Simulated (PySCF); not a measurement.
# [GeH3]− (SMILES [GeH3-]): PBE0/STO-3G

What is the vertical ionisation energy of [GeH3]− at PBE0/STO-3G? The job is set up through a Python script.

The calculation is run with PySCF 2.14.0.

7 further runs of the same task are left out: 7 set aside as unsound or not needed.

**1. Starting point**

The species is [GeH3]− (4 atoms), meant as a singlet with charge -1. SMILES: `[GeH3-]`. The shape comes from GFN2-xTB, which is rough for such elements, and wasn't checked as a minimum.

Bond lengths: Ge1–H2 1.750 Å, Ge1–H3 1.752 Å, Ge1–H4 1.758 Å. Angles: H2–Ge1–H3 89.2°, H2–Ge1–H4 89.5°, H3–Ge1–H4 89.4°.

**2. A single-point energy at PBE0/STO-3G**

Contents of job.py:

```python
from pyscf import gto, dft

mol = gto.M(
    atom='''
Ge   0.468920  -0.274960  -0.542070
H    0.935040   0.154290   1.089240
H   -0.940860  -1.090590   0.102250
H   -0.463100   1.211260  -0.649430
''',
    max_memory=1860,
    charge=-1,
    basis='sto-3g',
    spin=0,
    verbose=3,
)

ks = dft.RKS(mol, xc='pbe0')
ks.grids.level = 5
ks.conv_tol = 1e-10
ks.kernel()
if not ks.converged:
    ks = ks.newton().run(ks.mo_coeff, ks.mo_occ)

e_tot = ks.e_tot
print(f'total energy: {e_tot:.8f} hartree')
```

The run is started by

```console
OMP_NUM_THREADS=1 python job.py
```

The log of the run:

```text
converged SCF energy = -2054.4038559313
total energy: -2054.40385593 hartree
```

It took 1.9 s on 1 thread of Arm Neoverse V2, shared host; peak memory 0.19 GiB.

**3. Doublet neutral GeH3, same level**

Contents of calc.py:

```python
from pyscf import gto, dft

mol = gto.M(
    atom=[
    ('Ge', (0.468920, -0.274960, -0.542070)),
    ('H', (0.935040, 0.154290, 1.089240)),
    ('H', (-0.940860, -1.090590, 0.102250)),
    ('H', (-0.463100, 1.211260, -0.649430)),
],
    spin=1,
    basis='sto-3g',
    max_memory=1860,
    verbose=3,
    charge=0,
)

mf = dft.UKS(mol)
mf.xc = 'pbe0'
mf.grids.level = 5
mf.conv_tol = 1e-10
mf.kernel()
if not mf.converged:
    mf = mf.newton().run(mf.mo_coeff, mf.mo_occ)

energy = mf.e_tot
print('E = %.10f Eh' % energy)
```

The run is started by

```console
OMP_NUM_THREADS=1 python calc.py
```

The log of the run:

```text
WARN: HOMO -0.426472639805048 >= LUMO -0.426472639805046

WARN: HOMO 0.0658902190686595 >= LUMO 0.0659557598488996

SCF not converged.
SCF energy = -2054.45684372455 after 50 cycles  <S^2> = 0.75089168  2S+1 = 2.0008915
converged SCF energy = -2054.45855636596  <S^2> = 0.75056161  2S+1 = 2.0005615
E = -2054.4585563660 Eh
```

It took 22 s on 1 thread of Arm Neoverse V2, shared host; peak memory 0.34 GiB.

**4. Results**

At PBE0/STO-3G:

| quantity | value |
| --- | --- |
| singlet [GeH3]−: total energy | -2054.40386 Eh |
| singlet [GeH3]−: HOMO energy | 5.82 eV |
| singlet [GeH3]−: LUMO energy | 14.20 eV |
| singlet [GeH3]−: HOMO–LUMO gap (to an unbound level, set by the basis) | 8.39 eV |
| doublet neutral GeH3: total energy | -2054.45856 Eh |
| doublet neutral GeH3: dipole moment | 1.12 D |
| doublet neutral GeH3: HOMO energy (highest over α and β) | -4.75 eV |
| doublet neutral GeH3: LUMO energy (lowest over α and β) | -1.55 eV |
| doublet neutral GeH3: ⟨S²⟩ | 0.751 |
| vertical detachment energy (to the doublet neutral) | -1.488 eV |

What this shows: The species is unbound against losing an electron at this level, by 1.49 eV (−144 kJ/mol); missing correlation or diffuse functions can give that sign where the real anion is bound. In a minimal basis such a difference can be off by several eV, whatever the method. The HOMO (singlet [GeH3]−) lies at positive energy, 5.82 eV; only total energies tell whether the electron is bound. Mulliken charges (doublet neutral GeH3) run from -0.09 on H4 to +0.25 on Ge1.
